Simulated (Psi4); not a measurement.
**ZnH2S (SMILES [SH][ZnH]) at MP2/pcseg-2 (ZORA, density fitting for correlation)**

What is the energy difference between two shapes of ZnH2S at MP2/pcseg-2 (ZORA, density fitting for correlation)? 

The calculation is run with Psi4 1.11.

2 further runs of the same task are left out: 2 that didn't finish.

**1. The system as given**

ZnH2S: 4 atoms, total charge 0, spin state singlet. SMILES: `[SH][ZnH]`. The coordinates come from a PBE0-D4/def2-TZVP relaxation.

Bond lengths: S1–Zn2 2.172 Å, S1–H3 1.345 Å, Zn2–H4 1.532 Å. Angles: S1–Zn2–H4 179.1°, Zn2–S1–H3 92.7°.

**2. The energy at MP2/pcseg-2 (ZORA, density fitting for correlation)**

h2szn.xyz

```xyz
4
H2SZn
S     -0.078900    -1.468800     0.308900
Zn    -0.340600     0.563600    -0.412000
H      1.019100    -1.144800     1.014800
H     -0.544000     1.989700    -0.932000
```

job.py

```python
import psi4

psi4.set_memory('1600 MB')
psi4.set_num_threads(1)
psi4.set_output_file('h2szn.out', False)

with open('h2szn.xyz') as f:
    atoms = ''.join(f.readlines()[2:])
molecule = psi4.geometry('0 1\n' + atoms + '')

psi4.set_options(dict(scf_type='pk', mp2_type='df', relativistic='zora'))

energy_value = psi4.energy('mp2/pcseg-2', molecule=molecule)
print('E =', round(energy_value, 9))
```

The run is started by

```
$ python job.py
```

h2szn.out:

```text
[...]
  Running in c1 symmetry.
[...]
  Nuclear repulsion =  142.095423397172056
[...]
  Multiplicity = 1
[...]
  Nalpha       = 24
  Nbeta        = 24
[...]
    Number of basis functions: 118
[...]
   @RHF iter   1: -2199.94059262919609   -1.98852e+00   2.62614e-02 DIIS/ADIIS
[...]
   @RHF iter  13: -2202.00400325197779   -1.59162e-11   5.64944e-09 DIIS
[...]
    Orbital Energies [Eh]
    ---------------------
    Doubly Occupied:
       1A   -361.751753     2A    -92.520549     3A    -45.420750
       4A    -39.341881     5A    -39.341542     6A    -39.338483
       7A     -8.982747     8A     -6.622306     9A     -6.621403
      10A     -6.620670    11A     -5.833595    12A     -3.934047
      13A     -3.933332    14A     -3.932420    15A     -0.944460
      16A     -0.815595    17A     -0.815517    18A     -0.811942
      19A     -0.811729    20A     -0.802668    21A     -0.526970
      22A     -0.468538    23A     -0.403264    24A     -0.366499
[...]
  @RHF Final Energy: -2202.00400325197779
   => Energetics <=
    Nuclear Repulsion Energy =            142.0954233971720555
    One-Electron Energy =               -3346.2735339792247942
    Two-Electron Energy =                1002.1741073300747757
    Total Energy =                      -2202.0040032519782471
[...]
 Multipole Moments:
 ------------------------------------------------------------------------------------
     Multipole            Electronic (a.u.)      Nuclear  (a.u.)        Total (a.u.)
 ------------------------------------------------------------------------------------
 L = 1.  Multiply by 2.5417464519 to convert [e a0] to [Debye]
 Dipole X            :         -1.0814631            1.2672240            0.1857609
 Dipole Y            :          2.0999113           -1.5254822            0.5744291
 Dipole Z            :         -1.3291096            1.3123578           -0.0167517
 Magnitude           :                                                    0.6039508
[...]
```

The script printed:

```text
E = -2202.958549692
```

It took 20 s on 1 thread of Intel Xeon Platinum 8488C (Sapphire Rapids), shared host; peak memory 0.74 GiB.

**3. The distorted shape**

job.in

```
memory 1.6 GB

molecule {
  0 1
  S     -0.093919    -1.483572     0.313525
  Zn    -0.341174     0.539170    -0.452316
  H      1.033763    -1.148551     1.035773
  H     -0.520615     2.010980    -0.861514
}

set globals {
  scf_type     pk
  mp2_type     df
  relativistic zora
}

energy('mp2/pcseg-2')
```

The run is started by

```
$ psi4 -n 1 job.in job.out
```

job.out:

```text
[...]
  Running in c1 symmetry.
[...]
  Nuclear repulsion =  141.567761428670480
[...]
  Multiplicity = 1
[...]
  Nalpha       = 24
  Nbeta        = 24
[...]
    Number of basis functions: 118
[...]
   @RHF iter   1: -2199.93474393527777   -2.01451e+00   2.62657e-02 DIIS/ADIIS
[...]
   @RHF iter  13: -2202.00267270058475   -1.68257e-11   6.24836e-09 DIIS
[...]
    Orbital Energies [Eh]
    ---------------------
    Doubly Occupied:
       1A   -361.752127     2A    -92.523445     3A    -45.420935
       4A    -39.342116     5A    -39.341774     6A    -39.338693
       7A     -8.984537     8A     -6.624044     9A     -6.623263
      10A     -6.622539    11A     -5.833821    12A     -3.934356
      13A     -3.933646    14A     -3.932602    15A     -0.939082
      16A     -0.815961    17A     -0.815850    18A     -0.812159
      19A     -0.811950    20A     -0.802217    21A     -0.521470
      22A     -0.468335    23A     -0.402376    24A     -0.366166
[...]
  @RHF Final Energy: -2202.00267270058475
   => Energetics <=
    Nuclear Repulsion Energy =            141.5677614286704795
    One-Electron Energy =               -3345.2139408167954571
    Two-Electron Energy =                1001.6435066875400253
    Total Energy =                      -2202.0026727005847533
[...]
 Multipole Moments:
 ------------------------------------------------------------------------------------
     Multipole            Electronic (a.u.)      Nuclear  (a.u.)        Total (a.u.)
 ------------------------------------------------------------------------------------
 L = 1.  Multiply by 2.5417464519 to convert [e a0] to [Debye]
 Dipole X            :         -1.1235858            1.2957759            0.1721901
 Dipole Y            :          1.9962538           -1.4560404            0.5402134
 Dipole Z            :         -1.6350043            1.5046595           -0.1303448
 Magnitude           :                                                    0.5817815
[...]
```

It took 23 s on 1 thread of Intel Xeon Platinum 8488C (Sapphire Rapids), shared host; peak memory 0.74 GiB.

**4. Results**

At MP2/pcseg-2 (ZORA, density fitting for correlation):

| quantity | value |
| --- | --- |
| first shape: total energy | -2202.95855 Eh |
| first shape: HOMO energy (Hartree–Fock orbitals) | -9.97 eV |
| first shape: LUMO energy (Hartree–Fock orbitals) | 2.51 eV |
| first shape: HOMO–LUMO gap (Hartree–Fock orbitals) | 12.48 eV |
| first shape: correlation energy | -954.5 mEh |
| distorted shape: total energy | -2202.95662 Eh |
| distorted shape: HOMO energy (Hartree–Fock orbitals) | -9.96 eV |
| distorted shape: LUMO energy (Hartree–Fock orbitals) | 2.45 eV |
| distorted shape: HOMO–LUMO gap (Hartree–Fock orbitals) | 12.42 eV |
| distorted shape: correlation energy | -953.9 mEh |
| energy change with the atoms displaced | 0.052 eV |

**Reading.** With the atoms displaced the energy rises by 0.05 eV (5.1 kJ/mol). The first shape isn't relaxed at this level, so the change isn't measured from a minimum.
